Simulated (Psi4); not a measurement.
# ICl (SMILES ClI) at wB97M-V/def2-SVP (core potential, sweep point 2)

What is the vertical ionisation energy of ICl at wB97M-V/def2-SVP (core potential, sweep point 2)? Input form: a Python script.

Program for the calculation: Psi4 1.11.

**1. Starting point**

The species is ICl (2 atoms), meant as a singlet with charge 0. As SMILES, `ClI`. Geometry: relaxed at GFN2-xTB.

Bond lengths: Cl1–I2 2.307 Å.

**2. The energy at wB97M-V/def2-SVP (core potential, sweep point 2)**

Contents of calc.py:

```python
import psi4

psi4.set_memory(1600000000)
psi4.set_num_threads(1)
psi4.set_output_file('output.dat', False)

m = psi4.geometry("""
Cl     0.00000000     0.00000000     0.00000000
I      0.00000000     0.00000000     4.35869110
units bohr
symmetry c1
""")

psi4.set_options({
    'puream': True,
    'scf_type': 'pk',
    'dft_radial_points': 99,
    'dft_spherical_points': 590,
})

E = psi4.energy('wb97m-v/def2-SVP', molecule=m)
print(f'wb97m-v/def2-SVP energy: {E:.10f} Eh')
for k, v in sorted(psi4.core.scalar_variables().items()):
    print(f'{k:45s} {v:18.10f}')
```

Launch:

```sh
python calc.py
```

output.dat:

```text
Psi4 1.11 release

   => Loading Basis Set <=

    Name: DEF2-SVP
    Role: ORBITAL
    Keyword: BASIS

    !!!  WARNING: ECP capability is in beta. Please check occupations closely.  !!!

         ---------------------------------------------------------
                                   SCF
                              RKS Reference
                        1 Threads,   1525 MiB Core
         ---------------------------------------------------------

  ==> Geometry <==

    Molecular point group: c1
    Full point group: C_inf_v

    Geometry (in Bohr), charge = 0, multiplicity = 1:

       Center              X                  Y                   Z               Mass
    ------------   -----------------  -----------------  -----------------  -----------------
         CL           0.000000000000     0.000000000000    -3.417100338484    34.968852682000
         I            0.000000000000     0.000000000000     0.941590761516   126.904471900000

  Running in c1 symmetry.

  Rotational constants: A = ************  B =      0.11558  C =      0.11558 [cm^-1]
  Rotational constants: A = ************  B =   3465.13155  C =   3465.13155 [MHz]
  Nuclear repulsion =   97.506336248512781

  Charge       = 0
  Multiplicity = 1
  Electrons    = 42
  Nalpha       = 21
  Nbeta        = 21

  ==> Algorithm <==

  SCF Algorithm Type is PK.
  DIIS enabled.
  MOM disabled.
  Fractional occupation disabled.
  Guess Type is SAD.
  Energy threshold   = 1.00e-06
  Density threshold  = 1.00e-06
  Integral threshold = 1.00e-12

  ==> Primary Basis <==

  Basis Set: DEF2-SVP
    Blend: DEF2-SVP
    Number of shells: 18
    Number of basis functions: 44
    Number of Cartesian functions: 47
    Spherical Harmonics?: true
    Max angular momentum: 2

  Core potential: DEF2-SVP
    Number of shells: 4
    Number of ECP primitives: 29
    Number of ECP core electrons: 28
    Max angular momentum: 3

  ==> DFT Potential <==

   => LibXC <=

    Version 7.1.2

   => Composite Functional: WB97M-V <=

    wB97M-V Hyb-GGA Exchange-Correlation Functional

    Deriv               =              1
    GGA                 =           TRUE
    Meta                =           TRUE

    Exchange Hybrid     =           TRUE
    MP2 Hybrid          =          FALSE

   => Exchange-Correlation Functionals <=

    1.0000   wB97M-V exchange-correlation functional

   => Exact (HF) Exchange <=

    0.8500            HF,LR [omega = 0.3000]
    0.1500               HF

   => LibXC Density Thresholds  <==

    XC_HYB_MGGA_XC_WB97M_V:  1.00E-13

   => VV10 Non-Local Parameters <=

    VV10 B              =     6.0000E+00
    VV10 C              =     1.0000E-02

   => Molecular Quadrature <=

    Radial Scheme          =       TREUTLER
    Pruning Scheme         =           NONE
    Nuclear Scheme         =       TREUTLER

    Blocking Scheme        =         OCTREE
    BS radius alpha        =              1
    Pruning alpha          =              1
    Radial Points          =             99
    Spherical Points       =            590
    Total Points           =         102408
    Total Blocks           =            839
    Max Points             =            256
    Max Functions          =             44
    Weights Tolerance      =       1.00E-15

  ==> Integral Setup <==

  Using in-core PK algorithm.
   Calculation information:
      Number of atoms:                   2
      Number of AO shells:              18
      Number of primitives:             41
      Number of atomic orbitals:        47
      Number of basis functions:        44

      Integral cutoff                 1.00e-12
      Number of threads:                 1

  Performing in-core PK
  Using 1471635 doubles for integral storage.
  We computed 14193 shell quartets total.
  Whereas there are 14706 unique shell quartets.

  Computing range-separated integrals for PK
  We computed 14193 wK shell quartets total.
  Whereas there are 14706 wK unique shell quartets.

  ==> DiskJK: Disk-Based J/K Matrices <==

    J tasked:                  Yes
    K tasked:                  Yes
    wK tasked:                 Yes
    Omega:               3.000E-01
    Memory [MiB]:              869
    Schwarz Cutoff:          1E-12

  Cached 100.0% of DFT collocation blocks in 0.269 [GiB].

  Minimum eigenvalue in the overlap matrix is 3.6106592434E-02.
  Reciprocal condition number of the overlap matrix is 1.1629582955E-02.
    Using symmetric orthogonalization.

  ==> Pre-Iterations <==

  SCF Guess: Superposition of Atomic Densities via on-the-fly atomic UHF (no occupation information).

   -------------------------
    Irrep   Nso     Nmo
   -------------------------
     A         44      44
   -------------------------
    Total      44      44
   -------------------------

  ==> Iterations <==

                        Total Energy        Delta E     RMS |[F,P]|

   @RKS iter SAD:  -754.47847995966151   -7.54478e+02   0.00000e+00
   @RKS iter   1:  -757.62858566465047   -3.15011e+00   7.89696e-03 ADIIS/DIIS
   @RKS iter   2:  -757.68923226085440   -6.06466e-02   4.13208e-03 ADIIS/DIIS
   @RKS iter   3:  -757.70105481055316   -1.18225e-02   5.67493e-04 ADIIS/DIIS
   @RKS iter   4:  -757.70138915147015   -3.34341e-04   1.95534e-04 ADIIS/DIIS
   @RKS iter   5:  -757.70144893454449   -5.97831e-05   5.59027e-05 DIIS
   @RKS iter   6:  -757.70145292624568   -3.99170e-06   1.27096e-05 DIIS
   @RKS iter   7:  -757.70145319848359   -2.72238e-07   2.78538e-06 DIIS
   @RKS iter   8:  -757.70145322063138   -2.21478e-08   3.63067e-07 DIIS
  Energy and wave function converged.

  ==> Post-Iterations <==

   Electrons on quadrature grid:
      Ntotal   =   42.0000005066 ; deviation = 5.066e-07

    Orbital Energies [Eh]
    ---------------------

    Doubly Occupied:

       1A   -101.862730     2A     -9.662540     3A     -7.376320
       4A     -7.364189     5A     -7.364189     6A     -7.054803
       7A     -5.073028     8A     -5.049073     9A     -5.049073
      10A     -2.090836    11A     -2.083290    12A     -2.083290
      13A     -2.063460    14A     -2.063459    15A     -0.974496
      16A     -0.807659    17A     -0.504819    18A     -0.462062
      19A     -0.462062    20A     -0.361081    21A     -0.361081

    Virtual:

      22A     -0.041332    23A      0.322863    24A      0.398296
      25A      0.451663    26A      0.451663    27A      0.475291
      28A      0.475291    29A      0.500873    30A      0.500874
      31A      0.567792    32A      0.692704    33A      0.875784
      34A      0.875790    35A      0.884975    36A      0.884975
      37A      0.936213    38A      1.032005    39A      1.032005
      40A      1.340504    41A     18.714530    42A     18.714530
      43A     18.860564    44A     55.958764

    Final Occupation by Irrep:
              A
    DOCC [    21 ]
    NA   [    21 ]
    NB   [    21 ]

  @RKS Final Energy:  -757.70145322063138

   => Energetics <=

    Nuclear Repulsion Energy =             97.5063362485127811
    One-Electron Energy =               -1347.0479645938303292
    Two-Electron Energy =                 529.2800744337411061
    DFT Exchange-Correlation Energy =     -37.6063572484618902
    Empirical Dispersion Energy =           0.0000000000000000
    VV10 Nonlocal Energy =                  0.1664579394070170
    Total Energy =                       -757.7014532206313788

Computation Completed

Properties will be evaluated at   0.000000,   0.000000,   0.000000 [a0]

Properties computed using the SCF density matrix

 Multipole Moments:

 ------------------------------------------------------------------------------------
     Multipole            Electronic (a.u.)      Nuclear  (a.u.)        Total (a.u.)
 ------------------------------------------------------------------------------------

 L = 1.  Multiply by 2.5417464519 to convert [e a0] to [Debye]
 Dipole X            :          0.0000042            0.0000000            0.0000042
 Dipole Y            :          0.0000016            0.0000000            0.0000016
 Dipole Z            :         35.0733966          -34.5509367            0.5224599
 Magnitude           :                                                    0.5224599

 ------------------------------------------------------------------------------------

	total time  =         15 seconds =       0.25 minutes
```

On the terminal:

```text
wb97m-v/def2-SVP energy: -757.7014532206 Eh
CURRENT ENERGY                                   -757.7014532206
CURRENT REFERENCE ENERGY                         -757.7014532206
DD SOLVATION ENERGY                                 0.0000000000
DFT FUNCTIONAL TOTAL ENERGY                      -757.7014532206
DFT TOTAL ENERGY                                 -757.7014532206
DFT VV10 ENERGY                                     0.1664579394
DFT XC ENERGY                                     -37.6063572485
GRID ELECTRONS ALPHA                               21.0000002533
GRID ELECTRONS BETA                                21.0000002533
GRID ELECTRONS TOTAL                               42.0000005066
NUCLEAR REPULSION ENERGY                           97.5063362485
ONE-ELECTRON ENERGY                             -1347.0479645938
PCM POLARIZATION ENERGY                             0.0000000000
PE ENERGY                                           0.0000000000
SCF ITERATION ENERGY                             -757.7014532206
SCF ITERATIONS                                      8.0000000000
SCF TOTAL ENERGY                                 -757.7014532206
TWO-ELECTRON ENERGY                               529.2800744337
XC GRID RADIAL POINTS                              99.0000000000
XC GRID SPHERICAL POINTS                          590.0000000000
XC GRID TOTAL POINTS                           102408.0000000000
```

Run time: 18 s. Hardware: 1 thread of Intel Xeon at 2.50GHz (Skylake/Cascade Lake), shared host; peak memory 0.5 GiB.

**3. The doublet cation at the same level**

Contents of run.py:

```python
import psi4

psi4.set_memory(1600000000)
psi4.set_num_threads(1)
psi4.set_output_file('psi4.out', False)

molecule = psi4.geometry("""
1 2
Cl     0.00000000     0.00000000     0.00000000
I      0.00000000     0.00000000     4.35869110
units au
symmetry c1
""")

psi4.set_options({
    'reference': 'uks',
    'puream': True,
    'scf_type': 'pk',
    'dft_radial_points': 99,
    'dft_spherical_points': 590,
    'maxiter': 150,
})

energy_value = psi4.energy("wb97m-v/def2-SVP")
print(f'wb97m-v/def2-SVP energy: {energy_value:.10f} Eh')
```

Launch:

```sh
python run.py
```

psi4.out:

```text
Psi4 1.11 release

   => Loading Basis Set <=

    Name: DEF2-SVP
    Role: ORBITAL
    Keyword: BASIS

    !!!  WARNING: ECP capability is in beta. Please check occupations closely.  !!!

         ---------------------------------------------------------
                                   SCF
                              UKS Reference
                        1 Threads,   1525 MiB Core
         ---------------------------------------------------------

  ==> Geometry <==

    Molecular point group: c1
    Full point group: C_inf_v

    Geometry (in Bohr), charge = 1, multiplicity = 2:

       Center              X                  Y                   Z               Mass
    ------------   -----------------  -----------------  -----------------  -----------------
         CL           0.000000000000     0.000000000000    -3.417100338484    34.968852682000
         I            0.000000000000     0.000000000000     0.941590761516   126.904471900000

  Running in c1 symmetry.

  Rotational constants: A = ************  B =      0.11558  C =      0.11558 [cm^-1]
  Rotational constants: A = ************  B =   3465.13155  C =   3465.13155 [MHz]
  Nuclear repulsion =   97.506336248512781

  Charge       = 1
  Multiplicity = 2
  Electrons    = 41
  Nalpha       = 21
  Nbeta        = 20

  ==> Algorithm <==

  SCF Algorithm Type is PK.
  DIIS enabled.
  MOM disabled.
  Fractional occupation disabled.
  Guess Type is SAD.
  Energy threshold   = 1.00e-06
  Density threshold  = 1.00e-06
  Integral threshold = 1.00e-12

  ==> Primary Basis <==

  Basis Set: DEF2-SVP
    Blend: DEF2-SVP
    Number of shells: 18
    Number of basis functions: 44
    Number of Cartesian functions: 47
    Spherical Harmonics?: true
    Max angular momentum: 2

  Core potential: DEF2-SVP
    Number of shells: 4
    Number of ECP primitives: 29
    Number of ECP core electrons: 28
    Max angular momentum: 3

  ==> DFT Potential <==

   => LibXC <=

    Version 7.1.2

   => Composite Functional: WB97M-V <=

    wB97M-V Hyb-GGA Exchange-Correlation Functional

    Deriv               =              1
    GGA                 =           TRUE
    Meta                =           TRUE

    Exchange Hybrid     =           TRUE
    MP2 Hybrid          =          FALSE

   => Exchange-Correlation Functionals <=

    1.0000   wB97M-V exchange-correlation functional

   => Exact (HF) Exchange <=

    0.8500            HF,LR [omega = 0.3000]
    0.1500               HF

   => LibXC Density Thresholds  <==

    XC_HYB_MGGA_XC_WB97M_V:  1.00E-13

   => VV10 Non-Local Parameters <=

    VV10 B              =     6.0000E+00
    VV10 C              =     1.0000E-02

   => Molecular Quadrature <=

    Radial Scheme          =       TREUTLER
    Pruning Scheme         =           NONE
    Nuclear Scheme         =       TREUTLER

    Blocking Scheme        =         OCTREE
    BS radius alpha        =              1
    Pruning alpha          =              1
    Radial Points          =             99
    Spherical Points       =            590
    Total Points           =         102408
    Total Blocks           =            839
    Max Points             =            256
    Max Functions          =             44
    Weights Tolerance      =       1.00E-15

  ==> Integral Setup <==

  Using in-core PK algorithm.
   Calculation information:
      Number of atoms:                   2
      Number of AO shells:              18
      Number of primitives:             41
      Number of atomic orbitals:        47
      Number of basis functions:        44

      Integral cutoff                 1.00e-12
      Number of threads:                 1

  Performing in-core PK
  Using 1471635 doubles for integral storage.
  We computed 14193 shell quartets total.
  Whereas there are 14706 unique shell quartets.

  Computing range-separated integrals for PK
  We computed 14193 wK shell quartets total.
  Whereas there are 14706 wK unique shell quartets.

  ==> DiskJK: Disk-Based J/K Matrices <==

    J tasked:                  Yes
    K tasked:                  Yes
    wK tasked:                 Yes
    Omega:               3.000E-01
    Memory [MiB]:              869
    Schwarz Cutoff:          1E-12

  Cached 100.0% of DFT collocation blocks in 0.269 [GiB].

  Minimum eigenvalue in the overlap matrix is 3.6106592434E-02.
  Reciprocal condition number of the overlap matrix is 1.1629582955E-02.
    Using symmetric orthogonalization.

  ==> Pre-Iterations <==

  SCF Guess: Superposition of Atomic Densities via on-the-fly atomic UHF (no occupation information).

   -------------------------
    Irrep   Nso     Nmo
   -------------------------
     A         44      44
   -------------------------
    Total      44      44
   -------------------------

  ==> Iterations <==

                        Total Energy        Delta E     RMS |[F,P]|

   @UKS iter SAD:  -754.47847995966151   -7.54478e+02   0.00000e+00
   @UKS iter   1:  -757.30253551919304   -2.82406e+00   4.54755e-03 DIIS/ADIIS
   @UKS iter   2:  -757.32235869137696   -1.98232e-02   1.57980e-03 DIIS/ADIIS
   @UKS iter   3:  -757.32387699075093   -1.51830e-03   4.22303e-04 DIIS/ADIIS
   @UKS iter   4:  -757.32403277141509   -1.55781e-04   2.65102e-04 DIIS/ADIIS
   @UKS iter   5:  -757.32412430308977   -9.15317e-05   2.35669e-05 DIIS
   @UKS iter   6:  -757.32412582980817   -1.52672e-06   8.78595e-06 DIIS
   @UKS iter   7:  -757.32412616330430   -3.33496e-07   4.65811e-06 DIIS
   @UKS iter   8:  -757.32412639741017   -2.34106e-07   2.97499e-06 DIIS
   @UKS iter   9:  -757.32412651148013   -1.14070e-07   4.78603e-07 DIIS
  Energy and wave function converged.

  ==> Post-Iterations <==

   Electrons on quadrature grid:
      Nalpha   =   21.0000002615 ; deviation = 2.615e-07
      Nbeta    =   20.0000002414 ; deviation = 2.414e-07
      Ntotal   =   41.0000005029 ; deviation = 5.029e-07

   @Spin Contamination Metric:   2.503034054E-03
   @S^2 Expected:                7.500000000E-01
   @S^2 Observed:                7.525030341E-01
   @S   Expected:                5.000000000E-01
   @S   Observed:                5.000000000E-01

    Orbital Energies [Eh]
    ---------------------

    Alpha Occupied:

       1A   -102.147068     2A     -9.944255     3A     -7.657509
       4A     -7.650447     5A     -7.643789     6A     -7.367137
       7A     -5.379033     8A     -5.374801     9A     -5.354192
      10A     -2.402609    11A     -2.401520    12A     -2.384731
      13A     -2.381117    14A     -2.376701    15A     -1.251399
      16A     -1.102795    17A     -0.774123    18A     -0.743508
      19A     -0.722278    20A     -0.657533    21A     -0.631200

    Alpha Virtual:

      22A     -0.308398    23A      0.070699    24A      0.151384
      25A      0.160722    26A      0.183955    27A      0.204850
      28A      0.205251    29A      0.209941    30A      0.230707
      31A      0.318033    32A      0.441597    33A      0.607620
      34A      0.607675    35A      0.615307    36A      0.627088
      37A      0.677645    38A      0.772038    39A      0.785234
      40A      1.081531    41A     18.395531    42A     18.411962
      43A     18.557053    44A     55.647925

    Beta Occupied:

       1A   -102.145216     2A     -9.942553     3A     -7.656706
       4A     -7.643816     5A     -7.642564     6A     -7.363813
       7A     -5.377701     8A     -5.367471     9A     -5.352894
      10A     -2.397369    11A     -2.395414    12A     -2.383484
      13A     -2.374994    14A     -2.372793    15A     -1.239106
      16A     -1.070364    17A     -0.764653    18A     -0.716346
      19A     -0.692531    20A     -0.621876

    Beta Virtual:

      21A     -0.391563    22A     -0.299002    23A      0.078250
      24A      0.155504    25A      0.190731    26A      0.193355
      27A      0.225935    28A      0.233711    29A      0.236532
      30A      0.240474    31A      0.326321    32A      0.446839
      33A      0.620677    34A      0.620790    35A      0.628617
      36A      0.630226    37A      0.682432    38A      0.787575
      39A      0.788673    40A      1.086003    41A     18.405739
      42A     18.414051    43A     18.559079    44A     55.649380

    Final Occupation by Irrep:
              A
    DOCC [    20 ]
    SOCC [     1 ]
    NA   [    21 ]
    NB   [    20 ]

  @UKS Final Energy:  -757.32412651148013

   => Energetics <=

    Nuclear Repulsion Energy =             97.5063362485127811
    One-Electron Energy =               -1334.8615514820426142
    Two-Electron Energy =                 517.3053898469532896
    DFT Exchange-Correlation Energy =     -37.4383760435917168
    Empirical Dispersion Energy =           0.0000000000000000
    VV10 Nonlocal Energy =                  0.1640749186881576
    Total Energy =                       -757.3241265114801308

  UHF NO Occupations:
  HONO-2 :   19  A 1.9995080
  HONO-1 :   20  A 1.9994241
  HONO-0 :   21  A 1.0000000
  LUNO+0 :   22  A 0.0005759
  LUNO+1 :   23  A 0.0004920
  LUNO+2 :   24  A 0.0001301
  LUNO+3 :   25  A 0.0000242

Computation Completed

Properties will be evaluated at   0.000000,   0.000000,   0.000000 [a0]

Properties computed using the SCF density matrix

 Multipole Moments:

 ------------------------------------------------------------------------------------
     Multipole            Electronic (a.u.)      Nuclear  (a.u.)        Total (a.u.)
 ------------------------------------------------------------------------------------

 L = 1.  Multiply by 2.5417464519 to convert [e a0] to [Debye]
 Dipole X            :         -0.0000008            0.0000000           -0.0000008
 Dipole Y            :         -0.0000006            0.0000000           -0.0000006
 Dipole Z            :         34.7964200          -34.5509367            0.2454833
 Magnitude           :                                                    0.2454833

 ------------------------------------------------------------------------------------

	total time  =         21 seconds =       0.35 minutes
```

On the terminal:

```text
wb97m-v/def2-SVP energy: -757.3241265115 Eh
```

Run time: 25 s. Hardware: 1 thread of Intel Xeon at 2.50GHz (Skylake/Cascade Lake), shared host; peak memory 0.5 GiB.

**4. Summary of results**

At wB97M-V/def2-SVP (core potential, sweep point 2):

| quantity | value |
| --- | --- |
| singlet ICl: total energy | -757.70145 Eh |
| singlet ICl: dipole moment | 1.33 D |
| singlet ICl: HOMO energy | -9.83 eV |
| singlet ICl: LUMO energy | -1.12 eV |
| singlet ICl: HOMO–LUMO gap | 8.70 eV |
| doublet cation: total energy | -757.32413 Eh |
| doublet cation: HOMO energy (highest over α and β) | -16.92 eV |
| doublet cation: LUMO energy (lowest over α and β) | -10.65 eV |
| doublet cation: ⟨S²⟩ | 0.753 |
| vertical ionisation energy (to the doublet cation) | 10.268 eV |

The vertical ionisation energy comes to 10.27 eV (237 kcal/mol). −ε(HOMO) before ionisation, 9.83 eV, is 0.44 eV below this ionisation energy.
